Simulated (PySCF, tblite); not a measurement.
# C5H3Br2F3O2, a complex of two parts: infrared bands, NMR shifts, interaction energy and electronic excitations

Wanted: the infrared bands, NMR shifts, interaction energy and electronic excitations for `COC(Br)=C=O` with `FC(F)=C(F)Br`.

Programs: tblite 0.8.0 and PySCF 2.14.0. All values are calculated, for the isolated system unless a continuum is named. Atoms count from 0, parts from 1.

## (1) The system as given

15 atoms, charge 0, multiplicity 1; geometry: rigid parts in contact. Parts: 1 = atoms 0–8, `COC(Br)=C=O`, charge 0; 2 = atoms 9–14, `FC(F)=C(F)Br`, charge 0.

## (2) Bringing the parts together with GFN2-xTB

Job settings and geometry (Å):

```
{"job": {"kind": "dock", "xc": "GFN2-xTB", "basis": "xTB"}, "charge": 0, "multiplicity": 1, "parts": [{"atoms": "0-8", "charge": 0, "multiplicity": 1}, {"atoms": "9-14", "charge": 0, "multiplicity": 1}]}
C     -1.187692    -0.626342     0.453421
O     -0.103024    -0.822418    -0.448011
C      0.725789     0.218205    -0.588928
Br     0.053162     1.822127    -1.512599
C      1.909427     0.460172    -0.103111
O      3.005737     0.723208     0.178962
H     -1.767119    -1.545669     0.423377
H     -1.808628     0.213662     0.127335
H     -0.827650    -0.442946     1.469554
F      0.913307    -3.668155     0.153937
C      1.359276    -3.060005    -0.930146
F      0.484862    -3.116107    -1.916451
C      2.542967    -2.461086    -1.029923
F      3.395056    -2.427672    -0.011819
Br     3.135956    -1.610563    -2.589678
```

Level: GFN2-xTB search for minima from random contacts, gas phase.

Launch:

```bash
> OMP_NUM_THREADS=1 python cluster_run.py task.json out
```

One launch serves the whole session: the jobs run in the order shown.

Output:

```text
step      E/eV     max force
  0   -1159.71413    0.212
  1   -1159.71531    0.190
  2   -1159.71563    0.327
  3   -1159.71670    0.107
  4   -1159.71773    0.149
  5   -1159.71897    0.190
  6   -1159.72019    0.119
  7   -1159.72150    0.107
  8   -1159.72279    0.160
  9   -1159.72405    0.177
 10   -1159.72533    0.113
 11   -1159.72678    0.122
 12   -1159.72862    0.153
 13   -1159.73019    0.147
 14   -1159.73106    0.074
 15   -1159.73157    0.056
 16   -1159.73211    0.101
 17   -1159.73276    0.133
 18   -1159.73341    0.111
 19   -1159.73397    0.074
 20   -1159.73458    0.098
 21   -1159.73540    0.145
 22   -1159.73632    0.146
 23   -1159.73705    0.091
 24   -1159.73751    0.053
 25   -1159.73791    0.068
 26   -1159.73842    0.100
 27   -1159.73900    0.094
 28   -1159.73947    0.050
 29   -1159.73982    0.053
 30   -1159.74020    0.069
 31   -1159.74066    0.086
 32   -1159.74117    0.064
 33   -1159.74154    0.048
 34   -1159.74178    0.033
 35   -1159.74198    0.057
 36   -1159.74226    0.069
 37   -1159.74261    0.065
 38   -1159.74294    0.052
 39   -1159.74318    0.036
 40   -1159.74337    0.042
 41   -1159.74354    0.041
 42   -1159.74369    0.034
 43   -1159.74386    0.031
 44   -1159.74407    0.046
 45   -1159.74441    0.073
 46   -1159.74496    0.076
 47   -1159.74562    0.090
 48   -1159.74623    0.066
 49   -1159.74675    0.070
 50   -1159.74740    0.073
 51   -1159.74817    0.097
 52   -1159.74898    0.068
 53   -1159.74950    0.070
 54   -1159.74984    0.051
 55   -1159.75011    0.038
 56   -1159.75042    0.065
 57   -1159.75064    0.081
 58   -1159.75084    0.042
 59   -1159.75101    0.037
 60   -1159.75119    0.045
 61   -1159.75143    0.041
 62   -1159.75167    0.070
 63   -1159.75191    0.047
 64   -1159.75218    0.049
 65   -1159.75243    0.091
 66   -1159.75260    0.027
 67   -1159.75268    0.026
 68   -1159.75272    0.015

distinct minima (kcal/mol above the one taken): 0.00 -0.26 1.23 3.07
by PBE0-D3(BJ)/def2-SVP single points: 0.00 0.34 3.72 3.88
binding energy -4.144 kcal/mol
```

Step by step: (not every step is listed)

```csv
step,energy from step 0 (eV),largest force (eV/Å)
0,0.0000,0.2119
2,-0.0015,0.3264
4,-0.0036,0.1487
6,-0.0061,0.1194
8,-0.0087,0.1595
10,-0.0112,0.1130
12,-0.0145,0.1530
14,-0.0169,0.0750
16,-0.0180,0.1006
20,-0.0204,0.0974
24,-0.0234,0.0523
28,-0.0253,0.0496
32,-0.0270,0.0645
36,-0.0281,0.0688
40,-0.0292,0.0417
44,-0.0299,0.0459
48,-0.0321,0.0659
52,-0.0349,0.0682
56,-0.0363,0.0651
58,-0.0367,0.0420
60,-0.0371,0.0443
62,-0.0375,0.0695
64,-0.0380,0.0489
66,-0.0385,0.0268
68,-0.0386,0.0141
```

Distances of close pairs at the start and the end, largest changes first:

```csv
bond,before (Å),after (Å),change (Å)
O1–C2,1.338,1.344,+0.006
C2–Br3,1.969,1.964,-0.005
C12–Br14,1.873,1.870,-0.003
C12–F13,1.328,1.330,+0.002
C0–O1,1.424,1.426,+0.002
C4–O5,1.162,1.160,-0.002
C2–C4,1.302,1.304,+0.002
C10–F11,1.319,1.318,-0.001
```

Contacts between the parts in the structure taken on (a selection, picked against the atoms' radii; other short pairs can be missing):

```csv
atoms,distance (Å),kind (by distance and angle),angle (°)
O1···C10,2.83,inside the van der Waals sum,–
```

Minima and a leading contact of each: 0.00 kcal/mol, O1···C10 2.83 Å (inside the van der Waals sum); -0.26 kcal/mol, O1···C12 2.78 Å (inside the van der Waals sum); 1.23 kcal/mol, O5···C10 2.78 Å (inside the van der Waals sum); 3.07 kcal/mol, H7···F9 2.69 Å (at van der Waals distance).

## (3) Harmonic vibrations: GFN2-xTB

Job settings and geometry (Å):

```
{"job": {"kind": "ir", "xc": "GFN2-xTB", "basis": "xTB"}, "charge": 0, "multiplicity": 1, "parts": [{"atoms": "0-8", "charge": 0, "multiplicity": 1}, {"atoms": "9-14", "charge": 0, "multiplicity": 1}]}
C     -1.049746    -0.643419     0.488398
O      0.148701    -0.767628    -0.274790
C      0.849926     0.365675    -0.449125
Br     0.099613     1.744230    -1.630302
C      1.912771     0.814640     0.158136
O      2.918753     1.245863     0.543136
H     -1.481140    -1.641140     0.522129
H     -1.742490     0.047470    -0.000601
H     -0.832484    -0.295784     1.501437
F      0.689032    -3.676687     0.029231
C      1.243186    -3.244227    -1.088886
F      0.544004    -3.599960    -2.147814
C      2.374011    -2.548276    -1.154710
F      3.047288    -2.207364    -0.058969
Br     3.109999    -1.936981    -2.761349
```

With the program's defaults for keys left out, this is: GFN2-xTB harmonic vibrations, gas phase.

Output:

```text
mode    cm-1     km/mol
  1      -6.9      0.39
  2       7.4      0.38
  3      15.0      0.05
  4      19.9      0.14
  5      28.5      0.47
  6      72.6      0.68
  7      81.9      2.10
  8     105.0      3.12
  9     127.7      4.85
 10     136.7      1.64
 11     152.3      0.35
 12     166.9      0.20
 13     276.2      4.36
 14     295.9     17.15
 15     331.6     14.89
 16     348.6     19.75
 17     357.3     18.40
 18     413.2      3.57
 19     427.8     22.71
 20     453.5      2.90
 21     470.7      4.01
 22     609.3      3.17
 23     620.3      2.24
 24     899.5     51.70
 25     957.7    103.48
 26    1018.4     55.49
 27    1116.9      5.38
 28    1141.6    157.90
 29    1149.9      8.79
 30    1230.4    176.12
 31    1384.5     22.52
 32    1416.1    100.11
 33    1452.8     11.23
 34    1461.5      7.19
 35    1754.4     53.93
 36    2267.4    634.05
 37    2960.9     19.78
 38    2970.4     18.80
 39    3044.5      2.55
```

The strongest bands and the atoms that carry them:

```csv
cm⁻¹,km/mol,atoms
958,103.5,"C12 52 %, F9 24 %, F11 13 %"
1018,55.5,"O1 54 %, C0 32 %"
1142,157.9,"C12 50 %, F13 26 %, C10 15 %"
1230,176.1,"C10 70 %, F11 17 %, F9 11 %"
1416,100.1,"C2 48 %, O5 17 %"
2267,634.0,"C4 68 %, O5 21 %, C2 11 %"
```

Strongest bands of the parts alone (cm⁻¹, km/mol): part 1: 898 (68), 1424 (151), 2269 (722); part 2: 956 (123), 1146 (205), 1228 (202).

On forming the cluster at 298.15 K and 1 atm (harmonic, kcal/mol): zero-point energy +0.27, all enthalpy terms beyond the electronic energy +0.62, −TΔS +12.11. 1 imaginary mode is left out of these sums, so they are rough.

## (4) Shielding tensors: PBE0/pcSseg-1

Settings changed since step 3:

```diff
@@ -1,2 +1,2 @@
-{"job": {"kind": "ir", "xc": "GFN2-xTB", "basis": "xTB"}, "charge": 0, "multiplicity": 1, "parts": [{"atoms": "0-8", "charge": 0, "multiplicity": 1}, {"atoms": "9-14", "charge": 0, "multiplicity": 1}]}
+{"job": {"kind": "nmr", "xc": "PBE0", "basis": "pcSseg-1"}, "charge": 0, "multiplicity": 1, "parts": [{"atoms": "0-8", "charge": 0, "multiplicity": 1}, {"atoms": "9-14", "charge": 0, "multiplicity": 1}]}
 C     -1.049746    -0.643419     0.488398
```

Method: GIAO PBE0/pcSseg-1 NMR shielding, non-relativistic, gas phase.

Output:

```text
coarse grid: 74240 points
cycle   1  E = -5788.4049744076  dE = -2.965e-01  |g| = 1.421e+00  |ddm| = 3.961e+00
cycle   2  E = -5787.8082465785  dE =  5.967e-01  |g| = 2.156e+00  |ddm| = 2.065e+00
cycle   3  E = -5788.5503693865  dE = -7.421e-01  |g| = 6.062e-01  |ddm| = 1.752e+00
cycle   4  E = -5788.6092179862  dE = -5.885e-02  |g| = 2.306e-01  |ddm| = 5.124e-01
cycle   5  E = -5788.6183867354  dE = -9.169e-03  |g| = 5.939e-02  |ddm| = 1.959e-01
cycle   6  E = -5788.6189580818  dE = -5.713e-04  |g| = 1.450e-02  |ddm| = 5.200e-02
cycle   7  E = -5788.6189911458  dE = -3.306e-05  |g| = 6.149e-03  |ddm| = 1.365e-02
cycle   8  E = -5788.6189975055  dE = -6.360e-06  |g| = 1.033e-03  |ddm| = 4.760e-03
final grid: 155536 points
cycle   9  E = -5788.6190461717  dE =  4.178e-07  |g| = 1.859e-03  |ddm| = 2.789e-03
cycle  10  E = -5788.6190439635  dE =  2.208e-06  |g| = 3.782e-03  |ddm| = 4.370e-03
cycle  11  E = -5788.6190468183  dE = -2.855e-06  |g| = 4.246e-04  |ddm| = 2.956e-03
cycle  12  E = -5788.6190468494  dE = -3.103e-08  |g| = 6.559e-05  |ddm| = 3.173e-04
cycle  13  E = -5788.6190468501  dE = -6.976e-10  |g| = 1.028e-05  |ddm| = 5.019e-05
converged SCF energy = -5788.6190468501

GIAO shielding tensors (ppm)
atom      isotropic    diamagn.    paramagn.     s11        s22        s33       span
  0 C      122.225     248.531    -126.306     80.220    102.623    183.832    103.612
  1 O      283.445     398.638    -115.193    190.830    317.810    341.695    150.864
  2 C       68.413     251.623    -183.209      5.478     85.314    114.447    108.969
  3 Br    2187.069    3122.191    -935.122   1277.960   2504.220   2779.027   1501.067
  4 C      -30.644     263.010    -293.654    -69.344    -29.026      6.440     75.784
  5 O     -153.956     400.836    -554.792   -462.383   -192.170    192.685    655.068
  6 H       27.628      31.172      -3.543     22.730     26.601     33.555     10.825
  7 H       27.482      30.687      -3.205     22.733     26.527     33.185     10.452
  8 H       28.566      31.283      -2.717     24.982     25.639     35.077     10.095
  9 F      269.881     473.456    -203.575    222.150    289.749    297.744     75.594
 10 C       19.898     246.891    -226.993    -46.942     44.429     62.206    109.148
 11 F      288.597     469.345    -180.747    252.453    293.081    320.259     67.806
 12 C       49.151     245.244    -196.093     15.140     62.689     69.625     54.485
 13 F      327.152     473.665    -146.513    268.160    338.237    375.058    106.898
 14 Br    2059.628    3119.629   -1060.001   1574.974   1791.372   2812.539   1237.565

== part 1 alone, relaxed ==
coarse grid: 40648 points
cycle   1  E = -2839.6325171733  dE = -1.566e-01  |g| = 1.026e+00  |ddm| = 2.985e+00
cycle   2  E = -2839.1654610376  dE =  4.671e-01  |g| = 1.788e+00  |ddm| = 1.765e+00
cycle   3  E = -2839.7209354286  dE = -5.555e-01  |g| = 4.063e-01  |ddm| = 1.474e+00
cycle   4  E = -2839.7469224642  dE = -2.599e-02  |g| = 1.644e-01  |ddm| = 3.591e-01
cycle   5  E = -2839.7517713369  dE = -4.849e-03  |g| = 4.124e-02  |ddm| = 1.600e-01
cycle   6  E = -2839.7520888700  dE = -3.175e-04  |g| = 7.071e-03  |ddm| = 3.765e-02
cycle   7  E = -2839.7520982526  dE = -9.383e-06  |g| = 2.547e-03  |ddm| = 7.176e-03
final grid: 85232 points
cycle   8  E = -2839.7521369832  dE =  1.623e-06  |g| = 3.885e-03  |ddm| = 5.015e-03
cycle   9  E = -2839.7521320649  dE =  4.918e-06  |g| = 6.474e-03  |ddm| = 7.366e-03
cycle  10  E = -2839.7521398430  dE = -7.778e-06  |g| = 9.220e-04  |ddm| = 4.501e-03
cycle  11  E = -2839.7521400247  dE = -1.816e-07  |g| = 7.258e-05  |ddm| = 6.992e-04
cycle  12  E = -2839.7521400258  dE = -1.155e-09  |g| = 1.406e-05  |ddm| = 7.518e-05
cycle  13  E = -2839.7521400259  dE = -4.093e-11  |g| = 7.769e-06  |ddm| = 1.749e-05
converged SCF energy = -2839.7521400259

GIAO shielding tensors (ppm)
atom      isotropic    diamagn.    paramagn.     s11        s22        s33       span
  0 C      122.953     245.866    -122.913     81.841    104.065    182.955    101.114
  1 O      285.761     392.442    -106.682    186.195    321.170    349.916    163.720
  2 C       66.814     249.037    -182.222      4.638     82.485    113.320    108.681
  3 Br    2200.126    3121.125    -920.999   1271.317   2542.377   2786.683   1515.366
  4 C      -32.967     260.904    -293.871    -69.775    -26.340     -2.786     66.989
  5 O     -157.874     399.471    -557.345   -488.931   -187.197    202.504    691.435
  6 H       27.617      28.286      -0.669     23.652     25.404     33.795     10.142
  7 H       27.472      28.732      -1.260     23.012     26.811     32.594      9.582
  8 H       28.537      29.253      -0.716     25.305     25.800     34.507      9.202

== part 2 alone, relaxed ==
coarse grid: 33592 points
cycle   1  E = -2948.7636700243  dE = -1.540e-01  |g| = 9.953e-01  |ddm| = 2.546e+00
cycle   2  E = -2948.6381710098  dE =  1.255e-01  |g| = 1.210e+00  |ddm| = 1.127e+00
cycle   3  E = -2948.8541438222  dE = -2.160e-01  |g| = 2.455e-01  |ddm| = 8.341e-01
cycle   4  E = -2948.8625128181  dE = -8.369e-03  |g| = 5.178e-02  |ddm| = 1.508e-01
cycle   5  E = -2948.8627303765  dE = -2.176e-04  |g| = 1.793e-02  |ddm| = 3.799e-02
cycle   6  E = -2948.8627990674  dE = -6.869e-05  |g| = 4.259e-03  |ddm| = 1.488e-02
cycle   7  E = -2948.8628025070  dE = -3.440e-06  |g| = 1.619e-03  |ddm| = 4.316e-03
final grid: 70304 points
cycle   8  E = -2948.8628511010  dE =  6.539e-07  |g| = 2.521e-03  |ddm| = 3.268e-03
cycle   9  E = -2948.8628491305  dE =  1.971e-06  |g| = 4.116e-03  |ddm| = 5.022e-03
cycle  10  E = -2948.8628521762  dE = -3.046e-06  |g| = 2.672e-04  |ddm| = 3.240e-03
cycle  11  E = -2948.8628521922  dE = -1.597e-08  |g| = 2.519e-05  |ddm| = 1.954e-04
cycle  12  E = -2948.8628521923  dE = -1.037e-10  |g| = 6.603e-06  |ddm| = 1.960e-05
converged SCF energy = -2948.8628521923

GIAO shielding tensors (ppm)
atom      isotropic    diamagn.    paramagn.     s11        s22        s33       span
  0 F      268.611     470.671    -202.060    227.682    285.156    292.995     65.313
  1 C       21.007     247.769    -226.762    -42.566     46.290     59.299    101.865
  2 F      288.752     471.588    -182.836    249.540    294.410    322.305     72.764
  3 C       48.706     246.483    -197.777     16.653     60.020     69.445     52.792
  4 F      323.779     470.196    -146.417    257.548    335.654    378.135    120.587
  5 Br    2058.063    3120.794   -1062.731   1556.612   1792.994   2824.583   1267.970
```

Wall time 1.9 min (1 thread of Arm Neoverse V1, shared host); peak memory 1.4 GiB.

The references, computed at this level on geometries of the same kind, shield at (ppm): 1H TMS 31.72, 13C TMS 186.9, 19F CFCl3 170.9, 17O H2O 336.1, 79Br HBr 2622. Their shielding less the atom's gives the shift. The references are single molecules in the gas phase, so shifts against H2O, NH3, PH3, H3PO4 or CFCl3 are not on the usual liquid scales and can be off by tens of ppm.

```csv
atoms,environment,σ (ppm),δ (ppm)
C4,"carbon bonded to C, O",-30.6,217.6
C10,"carbon bonded to C, 2 F",19.9,167.0
C12,"carbon bonded to C, Br, F",49.2,137.8
C2,"carbon bonded to C, Br, O",68.4,118.5
C0,"carbon bonded to O, 3 H",122.2,64.7
H7,hydrogen on a carbon bonded to O,27.48,4.24
H6,hydrogen on a carbon bonded to O,27.63,4.09
H8,hydrogen on a carbon bonded to O,28.57,3.15
O5,oxygen bonded to C,-154.0,490.0
O1,oxygen bonded to 2 C,283.4,52.6
Br14,bromine bonded to C,2060,562
Br3,bromine bonded to C,2187,435
F9,fluorine bonded to C,269.9,-98.9
F11,fluorine bonded to C,288.6,-117.7
F13,fluorine bonded to C,327.2,-156.2
```

The run also stored atomic charges by several schemes (e):

```csv
atoms,Mulliken,IAO,Hirshfeld,ESP fit
C0,-0.01,-0.21,-0.04,-0.31
O1,-0.47,-0.31,-0.10,0.19
C2,-0.01,-0.07,0.00,-0.78
Br3,-0.09,-0.01,-0.03,0.07
C4,0.46,0.40,0.17,0.74
O5,-0.24,-0.26,-0.13,-0.33
F9,-0.24,-0.23,-0.06,-0.17
C10,0.62,0.52,0.14,0.59
F11,-0.22,-0.23,-0.06,-0.19
C12,0.11,0.09,0.02,-0.37
F13,-0.24,-0.24,-0.07,0.01
Br14,-0.03,0.08,0.02,0.11
```

Mayer bond orders: C0–O1 0.87, O1–C2 1.04, C2–Br3 0.97, C2–C4 1.58, C4–O5 2.14, F9–C10 1.00, C10–F11 1.04, C10–C12 1.66, C12–F13 0.96, C12–Br14 1.06.

What binding changes (parts relaxed alone, same level, their own basis):

```csv
atom,σ alone (ppm),σ in the cluster,shift on binding (ppm)
Br3,2200.13,2187.07,+13.06
O5,-157.87,-153.96,-3.92
F13,323.78,327.15,-3.37
C4,-32.97,-30.64,-2.32
O1,285.76,283.44,+2.32
H8,28.54,28.57,-0.03
H6,27.62,27.63,-0.01
H7,27.47,27.48,-0.01
```

(Part 1 of 3 ends here.)
